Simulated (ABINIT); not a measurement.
# MoSe (Pm-3m) in ABINIT: single point with LDA

Aim: the single point of MoSe with LDA.

Everything below comes from runs of ABINIT 10.8.3 (patched build). Logs are shortened: lines on timing, memory, paths and dates and some standing lists are left out, and cuts for length are marked. The log counts tension as positive stress, the text compression.

**1. The crystal as given**

It takes space group Pm-3m (No. 221, cubic). Conventional cell: a = 3.500 Å, b = 3.500 Å, c = 3.500 Å, α = 90.00°, β = 90.00°, γ = 90.00°. Mo (site symmetry m-3m) has 8 Se at 3.03 Å as nearest neighbours. Around Se (site symmetry m-3m) lie 8 Mo at 3.03 Å.

The cell was built by a generator and needn't be a form met in nature.

**2. Single point, LDA**

The input, run.abi:

```
# Pseudopotentials
pp_dirpath "./"
pseudos "Mo.LDA_PW-JTH.xml, Se.LDA_PW-JTH.xml"

# Structure
acell 6.6144752984 6.6144752984 6.6144752984
rprim
     1.0000000000     0.0000000000     0.0000000000
     0.0000000000     1.0000000000     0.0000000000
     0.0000000000     0.0000000000     1.0000000000
ntypat 2
znucl 42 34
natom 2
typat 1 2
xred
     0.0000000000     0.0000000000     0.0000000000
     0.5000000000     0.5000000000     0.5000000000

# Plane-wave basis
ecut 15.0
pawecutdg 30.0

# k points
kptopt 1
ngkpt 6 6 6
nshiftk 1
shiftk 0.0 0.0 0.0

# Exchange and correlation
ixc 7

# Bands and occupations
nband 14
occopt 3
tsmear 0.05 eV

# SCF cycle
nstep 100
tolvrs 1.0e-9

# Output
iomode 3
prtwf 0
prtden 0
prteig 0
prtebands 0
enunit 2
```

Potentials or basis: JTH PAW LDA v2.0.

On the command line:

```sh
> abinit run.abi > log 2>&1
```

run.abo:

```text
.Version 10.8.3 of ABINIT
 Symmetries : space group Pm -3 m (#221); Bravais cP (primitive cubic)
================================================================================
 Values of the parameters that define the memory need of the present run
     intxc =       0    ionmov =       0      iscf =      17    lmnmax =      18
     lnmax =       6     mgfft =      24  mpssoang =       3    mqgrid =    3001
     natom =       2  nloc_mem =       2    nspden =       1   nspinor =       1
    nsppol =       1      nsym =      48    n1xccc =       1    ntypat =       2
    occopt =       3   xclevel =       1
       mpw =         820          nfft =       13824          nkpt =          20
 PAW method is used; the additional fine FFT grid is defined by:
   mgfftf=        36    nfftf =     46656
================================================================================
================================================================================

--------------------------------------------------------------------------------
------------- Echo of variables that govern the present computation ------------
--------------------------------------------------------------------------------
 -outvars: echo values of preprocessed input variables --------
            acell      6.6144752984E+00  6.6144752984E+00  6.6144752984E+00 Bohr
              amu      9.59400000E+01  7.89600000E+01
             ecut      1.50000000E+01 Hartree
           enunit           2
              ixc           7
         kptrlatt        6    0    0      0    6    0      0    0    6
          kptrlen      3.96868518E+01
            natom           2
            nband          14
            ngfft          24      24      24
          ngfftdg          36      36      36
             nkpt          20
            nstep         100
             nsym          48
           ntypat           2
           occopt           3
        pawecutdg      3.00000000E+01 Hartree
           prtden           0
        prtebands           0
           prteig           0
            prtwf           0
          spgroup         221
           tolvrs      1.00000000E-09
           tsmear      1.83746611E-03 Hartree
            typat      1  2
           useylm           1
           xangst      0.0000000000E+00  0.0000000000E+00  0.0000000000E+00
                       1.7501147938E+00  1.7501147938E+00  1.7501147938E+00
            xcart      0.0000000000E+00  0.0000000000E+00  0.0000000000E+00
                       3.3072376492E+00  3.3072376492E+00  3.3072376492E+00
             xred      0.0000000000E+00  0.0000000000E+00  0.0000000000E+00
                       5.0000000000E-01  5.0000000000E-01  5.0000000000E-01
            znucl       42.00000   34.00000

================================================================================

 chkinp: Checking input parameters for consistency.

================================================================================
== DATASET  1 ==================================================================

--- !DatasetInfo
iteration_state: {dtset: 1, }
dimensions: {natom: 2, nkpt: 20, mband: 14, nsppol: 1, nspinor: 1, nspden: 1, mpw: 820, }
cutoff_energies: {ecut:  15.0, pawecutdg:  30.0, }
electrons: {nelect:   2.00000000E+01, charge:   0.00000000E+00, occopt:   3.00000000E+00, tsmear:   1.83746611E-03, }
meta: {optdriver: 0, ionmov: 0, optcell: 0, iscf: 17, paral_kgb: 0, }
...

 Exchange-correlation functional for the present dataset will be:
  LDA: Perdew-Wang 92 LSD fit to Ceperley-Alder data - ixc=7
  J.P.Perdew and Y.Wang, PRB 45, 13244 (1992)

 Real(R)+Recip(G) space primitive vectors, cartesian coordinates (Bohr,Bohr^-1):
 R(1)=  6.6144753  0.0000000  0.0000000  G(1)=  0.1511836  0.0000000  0.0000000
 R(2)=  0.0000000  6.6144753  0.0000000  G(2)=  0.0000000  0.1511836  0.0000000
 R(3)=  0.0000000  0.0000000  6.6144753  G(3)=  0.0000000  0.0000000  0.1511836
 Unit cell volume ucvol=  2.8939178E+02 bohr^3
 Angles (23,13,12)=  9.00000000E+01  9.00000000E+01  9.00000000E+01 degrees

 Coarse grid specifications (used for wave-functions):

 getcut: wavevector=  0.0000  0.0000  0.0000  ngfft=  24  24  24
         ecut(hartree)=     15.000   => boxcut(ratio)=   2.08116

 Fine grid specifications (used for densities):

 getcut: wavevector=  0.0000  0.0000  0.0000  ngfft=  36  36  36
         ecut(hartree)=     30.000   => boxcut(ratio)=   2.20740

 getcut : COMMENT -
  Note that boxcut > 2.2 ; recall that boxcut=Gcut(box)/Gcut(sphere) = 2
  is sufficient for exact treatment of convolution.
  Such a large boxcut is a waste : you could raise ecut
  e.g. ecut=   36.544663 Hartrees makes boxcut=2

--- Pseudopotential description ------------------------------------------------
- pspini: atom type   1  psp file is ./Mo.LDA_PW-JTH.xml
 Pseudopotential format is: paw10
 basis_size (lnmax)=  6 (lmn_size= 18), orbitals=   0   0   1   1   2   2
 Spheres core radius: rc_sph= 2.20740211
 Shapefunction is SIN type: shapef(r)=[sin(pi*r/rshp)/(pi*r/rshp)]**2
 Radius for shape functions =  1.91008465
 Compensation charge density is not taken into account in XC energy/potential

- pspini: atom type   2  psp file is ./Se.LDA_PW-JTH.xml
 Pseudopotential format is: paw10
 basis_size (lnmax)=  4 (lmn_size=  8), orbitals=   0   0   1   1
 Spheres core radius: rc_sph= 2.21132333
 Shapefunction is BESSEL type: shapef(r,l)=aa(1,l)*jl(q(1,l)*r)+aa(2,l)*jl(q(2,l)*r)
 Radius for shape functions =  2.00656599
 Compensation charge density is not taken into account in XC energy/potential

   1.15763685E+03                                ecore*ucvol(ha*bohr**3)
--------------------------------------------------------------------------------

================================================================================

--- !BeginCycle
iteration_state: {dtset: 1, }
solver: {iscf: 17, nstep: 100, nline: 4, wfoptalg: 10, }
tolerances: {tolvrs: 1.00E-09, }
...

     iter   Etot(hartree)      deltaE(h)  residm     nres2
 ETOT  1  -78.381040674995    -7.838E+01 9.211E-01 4.110E+00
 ETOT  2  -78.664772710957    -2.837E-01 2.292E-02 1.163E+00
 ETOT  3  -78.660726071581     4.047E-03 9.003E-03 1.095E-01
 ETOT  4  -78.660456045867     2.700E-04 2.041E-03 1.246E-02
 ETOT  5  -78.660504874536    -4.883E-05 6.276E-04 4.759E-03
 ETOT  6  -78.660487268275     1.761E-05 2.710E-04 9.557E-06
 ETOT  7  -78.660487691262    -4.230E-07 3.247E-04 3.504E-06
 ETOT  8  -78.660487686173     5.089E-09 4.061E-05 1.076E-06
 ETOT  9  -78.660487679272     6.901E-09 2.255E-05 6.932E-08
 ETOT 10  -78.660487678930     3.418E-10 5.931E-06 3.078E-09
 ETOT 11  -78.660487678928     2.302E-12 2.106E-05 2.950E-10

 At SCF step   11       nres2   =  2.95E-10 < tolvrs=  1.00E-09 =>converged.

 Cartesian components of stress tensor (hartree/bohr^3)
  sigma(1 1)=  1.10454242E-03  sigma(3 2)=  0.00000000E+00
  sigma(2 2)=  1.10454242E-03  sigma(3 1)=  0.00000000E+00
  sigma(3 3)=  1.10454242E-03  sigma(2 1)=  0.00000000E+00

--- !ResultsGS
iteration_state: {dtset: 1, }
comment   : Summary of ground state results
lattice_vectors:
- [  6.6144753,   0.0000000,   0.0000000, ]
- [  0.0000000,   6.6144753,   0.0000000, ]
- [  0.0000000,   0.0000000,   6.6144753, ]
lattice_lengths: [   6.61448,    6.61448,    6.61448, ]
lattice_angles: [ 90.000,  90.000,  90.000, ] # degrees, (23, 13, 12)
lattice_volume:   2.8939178E+02
convergence: {deltae:  2.302E-12, res2:  2.950E-10, residm:  2.106E-05, diffor: null, }
etotal    :  -7.86604877E+01
entropy   :   0.00000000E+00
fermie    :   2.02952052E-01
cartesian_stress_tensor: # hartree/bohr^3
- [  1.10454242E-03,   0.00000000E+00,   0.00000000E+00, ]
- [  0.00000000E+00,   1.10454242E-03,   0.00000000E+00, ]
- [  0.00000000E+00,   0.00000000E+00,   1.10454242E-03, ]
pressure_GPa:  -3.2497E+01
xred      :
- [  0.0000E+00,   0.0000E+00,   0.0000E+00, Mo]
- [  5.0000E-01,   5.0000E-01,   5.0000E-01, Se]
cartesian_forces: # hartree/bohr
- [ -0.00000000E+00,  -0.00000000E+00,  -0.00000000E+00, ]
- [ -0.00000000E+00,  -0.00000000E+00,  -0.00000000E+00, ]
force_length_stats: {min:   0.00000000E+00, max:   0.00000000E+00, mean:   0.00000000E+00, }
...

 Integrated electronic density in atomic spheres:
 ------------------------------------------------
 Atom  Sphere_radius  Integrated_density
    1        2.20740         11.03393126
    2        2.21132          3.75346844

================================================================================

 ----iterations are completed or convergence reached----

 Mean square residual over all n,k,spin=   94.394E-09; max=  21.063E-06
 reduced coordinates (array xred) for    2 atoms
       0.000000000000      0.000000000000      0.000000000000
       0.500000000000      0.500000000000      0.500000000000
 rms dE/dt=  0.0000E+00; max dE/dt=  0.0000E+00; dE/dt below (all hartree)
    1       0.000000000000      0.000000000000      0.000000000000
    2       0.000000000000      0.000000000000      0.000000000000

 cartesian coordinates (angstrom) at end:
    1      0.00000000000000     0.00000000000000     0.00000000000000
    2      1.75011479380975     1.75011479380975     1.75011479380975

 cartesian forces (hartree/bohr) at end:
    1     -0.00000000000000    -0.00000000000000    -0.00000000000000
    2     -0.00000000000000    -0.00000000000000    -0.00000000000000
 frms,max,avg= 0.0000000E+00 0.0000000E+00   0.000E+00  0.000E+00  0.000E+00 h/b

 cartesian forces (eV/Angstrom) at end:
    1     -0.00000000000000    -0.00000000000000    -0.00000000000000
    2     -0.00000000000000    -0.00000000000000    -0.00000000000000
 frms,max,avg= 0.0000000E+00 0.0000000E+00   0.000E+00  0.000E+00  0.000E+00 e/A
 length scales=  6.614475298400  6.614475298400  6.614475298400 bohr
              =  3.500229587620  3.500229587620  3.500229587620 angstroms
 Fermi (or HOMO) energy (hartree) =   0.20295   Average Vxc (hartree)=  -0.40906
 Eigenvalues (hartree) for nkpt=  20  k points:
 kpt#   1, nband= 14, wtk=  0.00463, kpt=  0.0000  0.0000  0.0000 (reduced coord)
  -2.04328   -1.08903   -1.08903   -1.08903   -0.32563    0.12705    0.12705    0.14533
   0.14533    0.14533    0.21858    0.21858    0.21858    0.22684
      occupation numbers for kpt#   1
   2.00000    2.00000    2.00000    2.00000    2.00000    2.00000    2.00000    2.00000
   2.00000    2.00000    0.00040    0.00040    0.00040    0.00000
 prteigrs : prtvol=0 or 1, do not print more k-points.

 Fermi (or HOMO) energy (eV) =   5.52261   Average Vxc (eV)= -11.13119
 Eigenvalues (   eV  ) for nkpt=  20  k points:
 kpt#   1, nband= 14, wtk=  0.00463, kpt=  0.0000  0.0000  0.0000 (reduced coord)
 -55.60042  -29.63410  -29.63410  -29.63410   -8.86083    3.45714    3.45714    3.95470
   3.95470    3.95470    5.94792    5.94792    5.94792    6.17270
 prteigrs : prtvol=0 or 1, do not print more k-points.

--- !EnergyTerms
iteration_state     : {dtset: 1, }
comment             : Components of total free energy in Hartree
kinetic             :  1.28032715244023E+01
hartree             :  1.63626793820052E+01
xc                  : -9.94332554407699E+00
Ewald energy        : -5.99426426458987E+01
psp_core            :  4.00024088852788E+00
local_psp           : -5.35308532539511E+01
PAW spherical_terms :  1.15911439131856E+01
internal            : -7.86594857358057E+01
'-kT*entropy'       : -9.97470664674642E-04
total_energy        : -7.86604832064704E+01
total_energy_eV     : -2.14046079082677E+03
...

--- !EnergyTermsDC
iteration_state     : {dtset: 1, }
comment             : '"Double-counting" decomposition of free energy'
band_energy         : -1.01234176283561E+01
Ewald energy        : -5.99426426458987E+01
psp_core            :  4.00024088852788E+00
xc_dc               : -1.79100061047668E+01
PAW spherical_terms :  5.31633528223029E+00
internal            : -7.86594902082634E+01
'-kT*entropy'       : -9.97470664674642E-04
total_energy_dc     : -7.86604876789281E+01
total_energy_dc_eV  : -2.14046091252854E+03
...

--- !EnergyTermsWithPAWCore
iteration_state     : {dtset: 1, }
comment             : 'Components of total free energy, including PAW core contributions'
Total energy        : -6.47173900280355E+03
Total energy DC     : -6.47173900727601E+03
Total energy (eV)   : -1.76104989688467E+05
Total energy DC (eV): -1.76104989810169E+05
...

 Cartesian components of stress tensor (hartree/bohr^3)
  sigma(1 1)=  1.10454242E-03  sigma(3 2)=  0.00000000E+00
  sigma(2 2)=  1.10454242E-03  sigma(3 1)=  0.00000000E+00
  sigma(3 3)=  1.10454242E-03  sigma(2 1)=  0.00000000E+00

-Cartesian components of stress tensor (GPa)         [Pressure= -3.2497E+01 GPa]
- sigma(1 1)=  3.24967599E+01  sigma(3 2)=  0.00000000E+00
- sigma(2 2)=  3.24967599E+01  sigma(3 1)=  0.00000000E+00
- sigma(3 3)=  3.24967599E+01  sigma(2 1)=  0.00000000E+00

== END DATASET(S) ==============================================================
================================================================================

 -outvars: echo values of variables after computation  --------
            acell      6.6144752984E+00  6.6144752984E+00  6.6144752984E+00 Bohr
           etotal     -7.8660487679E+01
            fcart     -0.0000000000E+00 -0.0000000000E+00 -0.0000000000E+00
                      -0.0000000000E+00 -0.0000000000E+00 -0.0000000000E+00
           strten      1.1045424201E-03  1.1045424201E-03  1.1045424201E-03
                       0.0000000000E+00  0.0000000000E+00  0.0000000000E+00
           xangst      0.0000000000E+00  0.0000000000E+00  0.0000000000E+00
                       1.7501147938E+00  1.7501147938E+00  1.7501147938E+00
             xred      0.0000000000E+00  0.0000000000E+00  0.0000000000E+00
                       5.0000000000E-01  5.0000000000E-01  5.0000000000E-01
 Calculation completed.
```

Wall time 5.7 s (1 thread of Arm Neoverse V2, shared host); peak memory 0.07 GiB.

What came out:

- Free energy: -2140.4609 eV
- Pressure: -32.5 GPa
- Band gap on the k mesh: none (metal or under the smearing width)
- Valence electrons inside the program's atomic spheres: Mo 11.03; Se 3.75

Caveat: the pressure on the cell as given is tens of GPa.
